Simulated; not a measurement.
# BaMg3F8: the cell at several levels of theory, part 2 of 3

The system is BaMg3F8, fluorite host, a generated structure that needn't be the ground state.

Plane waves. Earlier steps stand in the parts before.

## Step 3: Relaxing with r2SCAN

It starts from the cell of step 2.

Contents of input.yaml:

```yaml
crystal:
  lattice:
    - [3.9563972876, -5.6196897141, 0.0]
    - [3.9563972876, 5.6196897141, 0.0]
    - [0.0, 0.0, 3.4461620526]
  atoms:
    - { symbol: Ba, position: [0.0, 0.0, 0.0] }
    - { symbol: F, position: [0.3944287469, 0.6055712531, 0.5] }
    - { symbol: F, position: [0.1713586571, 0.8286413429, 0.5] }
    - { symbol: Mg, position: [0.5, 0.0, 0.5] }
    - { symbol: F, position: [0.8739391536, 0.5999814422, 0.0] }
    - { symbol: F, position: [0.5999814422, 0.8739391536, 0.0] }
    - { symbol: Mg, position: [0.0, 0.5, 0.5] }
    - { symbol: F, position: [0.4000185578, 0.1260608464, 0.0] }
    - { symbol: F, position: [0.1260608464, 0.4000185578, 0.0] }
    - { symbol: Mg, position: [0.5, 0.5, 0.0] }
    - { symbol: F, position: [0.8286413429, 0.1713586571, 0.5] }
    - { symbol: F, position: [0.6055712531, 0.3944287469, 0.5] }
kpoints:
  mp_grid: { grid: [4, 4, 6] }
hamiltonian:
  xc: r2scan
scf:
  occupations: { method: fermi_dirac, width: 0.02 }
relax:
  f_tol: 0.005
  cell: {}
```

Log:

```text
Engine: dft, x86_64-unknown-linux-gnu
Pseudopotentials: kind: paw
Pseudopotential: Ba, paw, valence charge 10, recommended cutoff 500 eV (meta_gga), Ba.paw
Pseudopotential: F, paw, valence charge 7, recommended cutoff 500 eV (meta_gga), F.paw
Pseudopotential: Mg, paw, valence charge 10, recommended cutoff 500 eV (meta_gga), Mg.paw
Functional definition: r2SCAN
  parameter k0 = 0.174
  parameter k1 = 0.065
  parameter a1 = 4.9479
  exchange = r2scan_x(k0 = k0, k1 = k1, a1 = a1)
  correlation = r2scan_c
Crystal: 12 atoms, lattice volume = 153.242 Å³
Basis set: ecut = 500 eV, 3887 PW (Γ), exchange–correlation on 216×216×108 points (64 copies of the dense FFT grid, shifted against one another)
Bands: 60, of which v1, the nominal top of the filled ones, is band 48 counted from 1 (47 counted from 0)
Symmetry: 8 space group operations
Space group: Cmmm (ITA 65), of the structure as read, at distance tolerance 5.4e-5 Å
k-points: 28 of 96
Non-local potential: Ba, projectors of the file, l = 0: 3, l = 1: 2, l = 2: 2, l = 3: 2
Non-local potential: F, projectors of the file, l = 0: 2, l = 1: 2, l = 2: 1
Non-local potential: Mg, projectors of the file, l = 0: 3, l = 1: 2, l = 2: 1
PAW form: soft (Blöchl's): semilocal exchange-correlation on the pseudo side does not see the compensation charge
PAW frozen core: Ba, regenerated for the run's functional (the file was generated under x = pbe(κ = 0.804, μ = 0.2195149727645171), c = pbe(β = 0.06672455060314922))
PAW frozen core: F, regenerated for the run's functional (the file was generated under x = pbe(κ = 0.804, μ = 0.2195149727645171), c = pbe(β = 0.06672455060314922))
PAW frozen core: Mg, regenerated for the run's functional (the file was generated under x = pbe(κ = 0.804, μ = 0.2195149727645171), c = pbe(β = 0.06672455060314922))
PAW one-centre angular grid: Ba, 302 points (default); XC on 160 Gauss nodes
PAW one-centre angular grid: F, 302 points (default); XC on 160 Gauss nodes
PAW one-centre angular grid: Mg, 302 points (default); XC on 224 Gauss nodes
Initial density: superposition of atomic densities (neutral atoms: chi_scale 0, normalization atom), corrected by the library's trained network
Initial wavefunctions: pseudopotential atomic-orbital guess
Functional: x = r2scan, c = r2scan; τ floored in thin density (d = 2e-4 eV/Å³)
SCF iter   1: F=—  HF=-18242.141631 eV  |F-HF|=—  |Δ(HF+E_count)|=         —  Δρ=1.03e-2  dr2=1.53e-1  dr2_τ=2.68e-1  ethr=1.77e-3  ⟨swp⟩=8.8  Hψ=7851  notcnv=0  defer=30
preconditioner: auto → Resta (q_TF=auto, 2.524 Å⁻¹)  ε∞=2.9  [insulator: Δε(μ)=5.779 eV  Ē_g=18.357 eV  σ=0.020 eV  W_gap=1.00  n_scr=40 (ndim 8)  ℏωp=25.5 eV  f_vac=0.092  D(μ)=0.00/eV (n_scr^D=0)  ε∞_Penn≈2.9]
SCF iter   2: F=—  HF=-18242.395003 eV  |F-HF|=—  |Δ(HF+E_count)|=   2.53e-1  Δρ=4.46e-3  dr2=1.53e-2  dr2_τ=3.17e-3  ethr=1.59e-4  ⟨swp⟩=3.0  Hψ=3129  notcnv=0  defer=224
SCF iter   3: F=—  HF=-18242.393609 eV  |F-HF|=—  |Δ(HF+E_count)|=   1.39e-3  Δρ=1.65e-3  dr2=3.33e-3  dr2_τ=3.42e-4  ethr=1.60e-5  ⟨swp⟩=3.1  Hψ=2495  notcnv=0  defer=84
automatic band count: iteration 3 solves 55 bands in place of 60: the levels show a gap, and the empty bands left out lie too high to hold charge; the band table lists the bands solved (type scf.n_extra_bands for more)
SCF iter   4: F=—  HF=-18242.392646 eV  |F-HF|=—  |Δ(HF+E_count)|=   9.63e-4  Δρ=4.05e-4  dr2=1.63e-4  dr2_τ=2.20e-5  ethr=3.47e-6  ⟨swp⟩=2.7  Hψ=2487  notcnv=0  defer=84
SCF iter   5: F=—  HF=-18242.392657 eV  |F-HF|=—  |Δ(HF+E_count)|=   1.02e-5  Δρ=1.58e-4  dr2=2.29e-5  dr2_τ=3.12e-6  ethr=1.70e-7  ⟨swp⟩=2.0  Hψ=2792  notcnv=0  defer=84
SCF iter   6: F=—  HF=-18242.393105 eV  |F-HF|=—  |Δ(HF+E_count)|=   4.48e-4  Δρ=4.38e-5  dr2=1.92e-6  dr2_τ=2.66e-7  ethr=2.38e-8  ⟨swp⟩=2.0  Hψ=2382  notcnv=0  defer=84
SCF iter   7: F=-18242.393106 eV  HF=-18242.393106 eV  |F-HF|=4.72e-8  |Δ(HF+E_count)|=   6.66e-7  Δρ=7.53e-6  dr2=6.08e-8  dr2_τ=8.49e-9  ethr=1.04e-10  ⟨swp⟩=3.0  Hψ=6772  notcnv=0
SCF 1 converged in 7 iterations: F = -18242.393106 eV  dr2 = 6.08e-8
relax step   1: F+E_penalty+E_count = -18242.39310571 eV  Δ(F+E_penalty+E_count) = +0.000e0 eV  max|allowed force component| = 9.929e-2 eV/Å  Δτ_max = 0.0000 Å  P = -3.422 GPa  Ω = 153.242 Å³  (7 SCF iters, dr2 threshold 1.00e-7 eV, accepted)
Crystal: 12 atoms, lattice volume = 148.695 Å³
Basis set: ecut = 500 eV, 3799 PW (Γ), exchange–correlation on 216×216×108 points (64 copies of the dense FFT grid, shifted against one another)
Initial density: handed on by an earlier stage of this run
Initial wavefunctions: those handed on with the density
iter 1 solved again at ethr=1.61e-5 eV; its pass at ethr=3.10e-3 eV (dr2=1.54e-2 eV) is discarded
SCF iter   1: F=—  HF=-18242.426121 eV  |F-HF|=—  |Δ(HF+E_count)|=         —  Δρ=2.44e-3  dr2=1.54e-2  dr2_τ=1.08e-1  ethr=1.61e-5  ⟨swp⟩=3.1  Hψ=8557  notcnv=0
automatic band count: iteration 1 solves 55 bands in place of 60: the levels show a gap, and the empty bands left out lie too high to hold charge; the band table lists the bands solved (type scf.n_extra_bands for more)
preconditioner: auto → Resta (q_TF=auto, 2.536 Å⁻¹)  ε∞=3.3  [insulator: Δε(μ)=5.525 eV  Ē_g=17.161 eV  σ=0.020 eV  W_gap=1.00  n_scr=40 (ndim 8)  ℏωp=25.8 eV  f_vac=0.086  D(μ)=0.00/eV (n_scr^D=0)  ε∞_Penn≈3.3]
SCF iter   2: F=—  HF=-18242.449440 eV  |F-HF|=—  |Δ(HF+E_count)|=   2.33e-2  Δρ=1.38e-3  dr2=5.04e-3  dr2_τ=1.88e-4  ethr=1.60e-5  ⟨swp⟩=3.9  Hψ=3003  notcnv=0
SCF iter   3: F=—  HF=-18242.447960 eV  |F-HF|=—  |Δ(HF+E_count)|=   1.48e-3  Δρ=6.88e-4  dr2=6.62e-4  dr2_τ=5.38e-5  ethr=5.25e-6  ⟨swp⟩=2.9  Hψ=2707  notcnv=0  defer=84
SCF iter   4: F=—  HF=-18242.448286 eV  |F-HF|=—  |Δ(HF+E_count)|=   3.26e-4  Δρ=1.74e-4  dr2=4.73e-5  dr2_τ=4.26e-6  ethr=6.89e-7  ⟨swp⟩=2.1  Hψ=2408  notcnv=0  defer=84
SCF iter   5: F=—  HF=-18242.448302 eV  |F-HF|=—  |Δ(HF+E_count)|=   1.62e-5  Δρ=5.94e-5  dr2=3.55e-6  dr2_τ=5.39e-7  ethr=4.92e-8  ⟨swp⟩=2.0  Hψ=2527  notcnv=0  defer=84
SCF iter   6: F=-18242.448305 eV  HF=-18242.448305 eV  |F-HF|=1.19e-7  |Δ(HF+E_count)|=   2.66e-6  Δρ=1.95e-5  dr2=3.45e-7  dr2_τ=3.44e-8  ethr=1.25e-9  ⟨swp⟩=4.0  Hψ=5348  notcnv=0
SCF 2 converged in 6 iterations: F = -18242.448305 eV  dr2 = 3.45e-7
relax step   2: F+E_penalty+E_count = -18242.44830452 eV  Δ(F+E_penalty+E_count) = -5.520e-2 eV  max|allowed force component| = 2.608e-1 eV/Å  Δτ_max = 0.0134 Å  P = -0.881 GPa  Ω = 148.695 Å³  energy of the carried Pulay correction = +3.106e-3 eV  (6 SCF iters, dr2 threshold 1.20e-6 eV, accepted)
Crystal: 12 atoms, lattice volume = 146.819 Å³
Basis set: ecut = 500 eV, 3723 PW (Γ), exchange–correlation on 216×216×108 points (64 copies of the dense FFT grid, shifted against one another)
iter 1 solved again at ethr=4.83e-6 eV; its pass at ethr=3.10e-3 eV (dr2=4.63e-3 eV) is discarded
SCF iter   1: F=—  HF=-18242.468950 eV  |F-HF|=—  |Δ(HF+E_count)|=         —  Δρ=2.64e-3  dr2=4.66e-3  dr2_τ=2.16e-1  ethr=4.83e-6  ⟨swp⟩=3.2  Hψ=8352  notcnv=0
automatic band count: iteration 1 solves 55 bands in place of 60: the levels show a gap, and the empty bands left out lie too high to hold charge; the band table lists the bands solved (type scf.n_extra_bands for more)
preconditioner: auto → Resta (q_TF=auto, 2.542 Å⁻¹)  ε∞=3.3  [insulator: Δε(μ)=5.437 eV  Ē_g=17.168 eV  σ=0.020 eV  W_gap=1.00  n_scr=40 (ndim 8)  ℏωp=26.0 eV  f_vac=0.087  D(μ)=0.00/eV (n_scr^D=0)  ε∞_Penn≈3.3]
SCF iter   2: F=—  HF=-18242.471304 eV  |F-HF|=—  |Δ(HF+E_count)|=   2.35e-3  Δρ=1.06e-3  dr2=8.66e-4  dr2_τ=1.73e-4  ethr=4.83e-6  ⟨swp⟩=3.2  Hψ=3064  notcnv=0
SCF iter   3: F=—  HF=-18242.471642 eV  |F-HF|=—  |Δ(HF+E_count)|=   3.37e-4  Δρ=4.13e-4  dr2=1.77e-4  dr2_τ=1.81e-5  ethr=9.02e-7  ⟨swp⟩=2.0  Hψ=2505  notcnv=0
SCF iter   4: F=—  HF=-18242.471645 eV  |F-HF|=—  |Δ(HF+E_count)|=   3.97e-6  Δρ=1.07e-4  dr2=2.02e-5  dr2_τ=1.48e-6  ethr=1.84e-7  ⟨swp⟩=2.0  Hψ=2420  notcnv=0
SCF iter   5: F=—  HF=-18242.471646 eV  |F-HF|=—  |Δ(HF+E_count)|=   2.27e-7  Δρ=4.28e-5  dr2=1.33e-6  dr2_τ=2.48e-7  ethr=2.10e-8  ⟨swp⟩=2.2  Hψ=2622  notcnv=0
SCF iter   6: F=-18242.471646 eV  HF=-18242.471646 eV  |F-HF|=1.36e-7  |Δ(HF+E_count)|=   7.78e-7  Δρ=1.66e-5  dr2=2.55e-7  dr2_τ=2.65e-8  ethr=1.25e-9  ⟨swp⟩=4.0  Hψ=5327  notcnv=0
SCF 3 converged in 6 iterations: F = -18242.471646 eV  dr2 = 2.55e-7
relax step   3: F+E_penalty+E_count = -18242.47164635 eV  Δ(F+E_penalty+E_count) = -2.334e-2 eV  max|allowed force component| = 1.013e-1 eV/Å  Δτ_max = 0.0276 Å  P = -0.021 GPa  Ω = 146.819 Å³  energy of the carried Pulay correction = +4.433e-3 eV  (6 SCF iters, dr2 threshold 1.20e-6 eV, accepted)
[... 10 lines left out ...]
relax step   4: F+E_penalty+E_count = -18242.47302443 eV  Δ(F+E_penalty+E_count) = -1.378e-3 eV  max|allowed force component| = 1.416e-2 eV/Å  Δτ_max = 0.0095 Å  P = +0.022 GPa  Ω = 146.811 Å³  energy of the carried Pulay correction = +4.439e-3 eV  (4 SCF iters, dr2 threshold 6.41e-7 eV, accepted)
[... 10 lines left out ...]
relax step   5: F+E_penalty+E_count = -18242.47307789 eV  Δ(F+E_penalty+E_count) = -5.346e-5 eV  max|allowed force component| = 2.424e-3 eV/Å  Δτ_max = 0.0019 Å  P = -0.002 GPa  Ω = 146.840 Å³  energy of the carried Pulay correction = +4.418e-3 eV  (5 SCF iters, dr2 threshold 1.25e-8 eV, accepted)
Basis set: ecut = 500 eV, 3727 PW (Γ), exchange–correlation on 200×200×100 points (64 copies of the dense FFT grid, shifted against one another)
Initial wavefunctions: pseudopotential atomic-orbital guess (no wavefunctions were taken with the density)
iter 1 solved again at ethr=1.13e-6 eV; its pass at ethr=3.10e-3 eV (dr2=1.09e-3 eV) is discarded
SCF iter   1: F=—  HF=-18242.467760 eV  |F-HF|=—  |Δ(HF+E_count)|=         —  Δρ=1.92e-4  dr2=5.33e-6  dr2_τ=1.93e-5  ethr=1.13e-6  ⟨swp⟩=4.8  Hψ=12275  notcnv=0
preconditioner: auto → Resta (q_TF=auto, 2.542 Å⁻¹)  ε∞=3.0  [insulator: Δε(μ)=5.393 eV  Ē_g=18.308 eV  σ=0.020 eV  W_gap=1.00  n_scr=40 (ndim 8)  ℏωp=26.0 eV  f_vac=0.087  D(μ)=0.00/eV (n_scr^D=0)  ε∞_Penn≈3.0]
SCF iter   2: F=—  HF=-18242.467812 eV  |F-HF|=—  |Δ(HF+E_count)|=   5.19e-5  Δρ=9.67e-5  dr2=1.55e-6  dr2_τ=2.62e-6  ethr=5.55e-9  ⟨swp⟩=2.0  Hψ=2868  notcnv=0
SCF iter   3: F=—  HF=-18242.467815 eV  |F-HF|=—  |Δ(HF+E_count)|=   2.93e-6  Δρ=2.27e-5  dr2=2.10e-7  dr2_τ=9.85e-8  ethr=1.61e-9  ⟨swp⟩=2.0  Hψ=2660  notcnv=0
SCF iter   4: F=—  HF=-18242.467815 eV  |F-HF|=—  |Δ(HF+E_count)|=   1.76e-8  Δρ=1.97e-6  dr2=2.87e-9  dr2_τ=5.05e-10  ethr=2.19e-10  ⟨swp⟩=2.0  Hψ=2660  notcnv=0
SCF iter   5: F=—  HF=-18242.467815 eV  |F-HF|=—  |Δ(HF+E_count)|=   1.56e-9  Δρ=5.13e-7  dr2=1.63e-10  dr2_τ=5.56e-11  ethr=2.99e-12  ⟨swp⟩=2.0  Hψ=2684  notcnv=0
SCF iter   6: F=-18242.467815 eV  HF=-18242.467815 eV  |F-HF|=2.55e-11  |Δ(HF+E_count)|=  6.55e-11  Δρ=2.24e-7  dr2=4.28e-11  dr2_τ=5.97e-12  ethr=1.00e-12  ⟨swp⟩=6.5  Hψ=6724  notcnv=0
SCF 6 converged in 6 iterations: F = -18242.467815 eV  dr2 = 4.28e-11
relax step   6: F+E_penalty+E_count = -18242.46781490 eV  Δ(F+E_penalty+E_count) = +5.263e-3 eV  max|allowed force component| = 2.510e-3 eV/Å  Δτ_max = 0.0000 Å  P = +0.037 GPa  Ω = 146.840 Å³  stress off target by 4.62e-2 GPa  SCF on the basis re-selected at this cell (its energy is not comparable with the rows above)  (6 SCF iters)
basis re-selected at this cell: Δ(F+E_penalty+E_count) = +5.263e-3 eV, ΔP = +0.038 GPa vs the last step (what re-selecting the basis moved, of the pressure what is left beyond the Pulay correction that the steps carried, after the strain that the cell walked since its last selection, with what the two solves' SCF thresholds leave and, on support functions, any second-order correction that the steps lacked; it is no measure of the basis error at this ecutwfc). The dense FFT grid was sized anew with the basis: this SCF ran on 50×50×25 points, the steps before it on 54×54×27, so part of this shift can come from that change (see relax.cell in the input reference). This SCF's stress stands 4.62e-2 GPa from its target on what of the cell is left free (relax.cell.stress_tol is 5.00e-2 GPa) and its largest allowed force component is 2.51e-3 eV/Å (relax.f_tol is 5.00e-3 eV/Å): within both
SCF converged after 6 iterations
Free energy (F): -18242.467815 eV
Harris-Foulkes:  -18242.467815 eV  (|F-HF|=2.55e-11)
Internal energy: -18242.467815 eV  (E = F + TS)
E sigma→0 (E₀):  -18242.467815 eV
Fermi energy:    6.943638 eV
--- Per-component energies (eV) ---
  E_band       = -1335.380944
  E_kinetic    = 2077.579795
  E_local      = -9492.977757  (includes V_loc(G=0)·N_el)
  E_nonlocal   = 924.265935
  E_hartree    = 3502.992679
  E_xc         = -881.226944
  E_vxc        = -1208.091266  (∫ρ·V_xc dr)
  E_paw        = -7767.911513  (= ΣΔE_a)
  E_vpaw       = -726.213097  (= ΣTr[D̂ρ^β])
  E_aug_tail   = 0.008483  (compensation charges beyond the density's cutoff)
  E_vtau       = 84.061187  (kinetic-family band-sum trace: ∫τ·v_τ [+ j·A + Jᵃ·Aᵃ] dr)
  E_ewald      = -6604.939152
  E_core_change = -0.259341  (= ΣΔE_core)
  E_smearing   = -0.000000  (= −TS)
  E_closure    = -0.000000  (closes the sum)
  Σ components = -18242.467815   (vs F -18242.467815, Δ=0.00e0)
--- Forces (eV/Å), atoms counted from 1 ---
  atom   1  Ba     0.00000000     0.00000000     0.00000000
  atom   2  F      0.00000000     0.00092365    -0.00000000
  atom   3  F     -0.00000000    -0.00251024    -0.00000000
  atom   4  Mg     0.00000000     0.00000000     0.00000000
  atom   5  F      0.00151321     0.00190131    -0.00000000
  atom   6  F      0.00151321    -0.00190131    -0.00000000
  atom   7  Mg     0.00000000     0.00000000    -0.00000000
  atom   8  F     -0.00151321     0.00190131     0.00000000
  atom   9  F     -0.00151321    -0.00190131     0.00000000
  atom  10  Mg     0.00000000    -0.00000000     0.00000000
  atom  11  F     -0.00000000     0.00251024     0.00000000
  atom  12  F     -0.00000000    -0.00092365     0.00000000
  max |Σ_I F_I| component: 6.84e-19 eV/Å
--- Stress (GPa, compression-positive) ---
        0.046238       0.000000      -0.000000
        0.000000       0.044197       0.000000
       -0.000000       0.000000       0.019250
  P = ⅓ Tr σ = 0.0366 GPa (0.366 kbar)
--- Band table (eV; the first three rows and the last of 28) ---
  k-point 0: bands = ["-70.9678", "-70.9677", "-70.5143", "-36.0932", "-36.0923", "-36.0744", "-36.0703", "-36.0481", "-36.0480", "-35.7030", "-35.5999", "-35.5475", "-20.9698", "-18.2733", "-18.1248", "-18.0109", "-17.8297", "-17.7920", "-17.7286", "-16.8855", "-16.3884", "-5.6052", "-5.2449", "-4.7729", "0.0421", "0.3438", "0.5616", "1.0324", "1.0826", "1.1459", "1.2069", "1.3232", "1.6721", "1.7535", "1.7818", "1.8087", "1.9341", "1.9379", "2.3398", "2.3408", "2.3425", "2.5887", "2.7625", "2.9962", "3.3208", "3.4675", "3.7368", "4.1999", "9.6156", "11.0291", "13.4878", "13.5020", "14.1391", "14.8025", "15.2318", "15.7475", "15.8494", "15.9536", "16.3224", "16.3230"]
  k-point 1: bands = ["-70.9677", "-70.9676", "-70.5142", "-36.0924", "-36.0915", "-36.0742", "-36.0701", "-36.0516", "-36.0515", "-35.7028", "-35.5990", "-35.5516", "-20.8574", "-18.2350", "-18.0909", "-17.9881", "-17.8738", "-17.7846", "-17.7194", "-16.8903", "-16.4128", "-5.5255", "-5.3761", "-5.2836", "0.1323", "0.2485", "0.6419", "0.8595", "0.9240", "1.0604", "1.0829", "1.1017", "1.3168", "1.3948", "1.7230", "1.9904", "2.2215", "2.2353", "2.2498", "2.3301", "2.4793", "2.6277", "2.7638", "3.0196", "3.3421", "3.4372", "3.7143", "4.1783", "10.6280", "11.7100", "12.1666", "13.8480", "14.3769", "14.8057", "15.4872", "15.6324", "15.9555", "16.3931", "16.5604", "16.5883"]
  k-point 2: bands = ["-70.9675", "-70.9674", "-70.5140", "-36.0909", "-36.0900", "-36.0737", "-36.0697", "-36.0586", "-36.0585", "-35.7024", "-35.5973", "-35.5599", "-20.6062", "-18.1522", "-18.1182", "-17.9421", "-17.8863", "-17.7697", "-17.7042", "-16.9058", "-16.4642", "-6.3724", "-5.3718", "-5.3569", "-0.1220", "0.1724", "0.3629", "0.6938", "0.7469", "0.9757", "1.0679", "1.1094", "1.1867", "1.4896", "1.5520", "1.7140", "1.8594", "2.1502", "2.2684", "2.2948", "2.6486", "2.6606", "2.7650", "3.2773", "3.4883", "3.5072", "3.7382", "4.1192", "10.7553", "12.4542", "13.6566", "14.1040", "14.7529", "14.8760", "15.5501", "16.1499", "16.2010", "16.3333", "16.4234", "16.8248"]
  k-point 27: bands = ["-70.9674", "-70.9673", "-70.5138", "-36.0902", "-36.0892", "-36.0735", "-36.0696", "-36.0621", "-36.0620", "-35.7022", "-35.5964", "-35.5640", "-20.4544", "-18.1572", "-18.1424", "-18.0028", "-17.9483", "-17.6717", "-17.6061", "-16.9185", "-16.4915", "-6.8019", "-5.3867", "-5.3002", "-0.5435", "0.0824", "0.3964", "0.8484", "0.8912", "0.8943", "0.9677", "1.1298", "1.4178", "1.5406", "1.5902", "1.6166", "1.6343", "1.7122", "1.9258", "2.5153", "2.5838", "2.5990", "2.7622", "3.3327", "3.4387", "3.6676", "3.8977", "4.1245", "10.0889", "13.7940", "14.1938", "14.3643", "15.6737", "15.6807", "15.8761", "15.9747", "16.0984", "16.1758", "16.4493", "16.8263"]
--- Relaxed structure (5 steps of the walk, 5 accepted, 1 SCFs on fresh bases) ---
  F+E_penalty+E_count = -18242.46781490 eV   max|allowed force component| = 2.510e-3 eV/Å   (the final SCF, on the basis selected at the relaxed cell)
  cell:  # Å, volume = 146.8402 Å³
    - [3.8817729919177957, -5.565306411005699, -8.367801996312814e-34]
    - [3.8817729919177957, 5.565306411005699, -5.871249906072231e-34]
    - [-6.20135906027371e-34, 7.65480259002536e-35, 3.3985654596989843]
  atoms:
    - { symbol: Ba, position: [4.282161290960241e-20, 1.216010312798829e-19, 4.636507688359277e-69] }
    - { symbol: F, position: [0.39468066555473746, 0.6053193344452625, 0.5000000000000001] }
    - { symbol: F, position: [0.17362415702181605, 0.826375842978184, 0.5000000000000001] }
    - { symbol: Mg, position: [0.5, 3.650033421765442e-35, 0.5000000000000001] }
    - { symbol: F, position: [0.8726676321889274, 0.5980869116893898, 4.276423536147513e-50] }
    - { symbol: F, position: [0.5980869116893898, 0.8726676321889274, 0.0] }
    - { symbol: Mg, position: [4.337758591298566e-35, 0.5, 0.5000000000000001] }
    - { symbol: F, position: [0.4019130883106103, 0.12733236781107266, 2.1382117680737565e-50] }
    - { symbol: F, position: [0.12733236781107266, 0.4019130883106103, 2.1382117680737565e-50] }
    - { symbol: Mg, position: [0.5, 0.5, 0.0] }
    - { symbol: F, position: [0.826375842978184, 0.17362415702181605, 0.5000000000000001] }
    - { symbol: F, position: [0.6053193344452625, 0.39468066555473746, 0.5000000000000001] }
```

Wall time 17 s (1 × NVIDIA H100 80GB HBM3 with 2 threads of AMD EPYC 7R13 (Zen 3), shared host); peak host memory 1.2 GiB.

The path of the relaxation:

```csv
step,energy change (meV/atom),largest force (eV/Å),pressure (GPa),volume (Å³/atom)
1,0.0,0.0993,-3.42,12.770
2,-4.6,0.2608,-0.88,12.391
3,-6.5,0.1013,-0.02,12.235
4,-6.7,0.0142,0.02,12.234
5,-6.7,0.0024,0.00,12.237
6,-6.2,0.0025,0.04,12.237
```

Step 6 solves the same cell on a plane-wave basis chosen anew, so the energy can jump there without a move.

The table lists every geometry solved, with passes on a fresh basis, whose energies don't compare exactly with the rows above.

|  | before | after | change |
| --- | --- | --- | --- |
| a (Å) | 7.913 | 7.764 | -1.89 % |
| b (Å) | 11.239 | 11.131 | -0.97 % |
| c (Å) | 3.446 | 3.399 | -1.38 % |
| volume (Å³/atom) | 12.770 | 12.237 | -4.18 % |
| shortest distance (Å) | 2.092 | 2.064 | -1.32 % |
| space group | Cmmm | Cmmm | same |

(Part 2 of 3 ends here.)
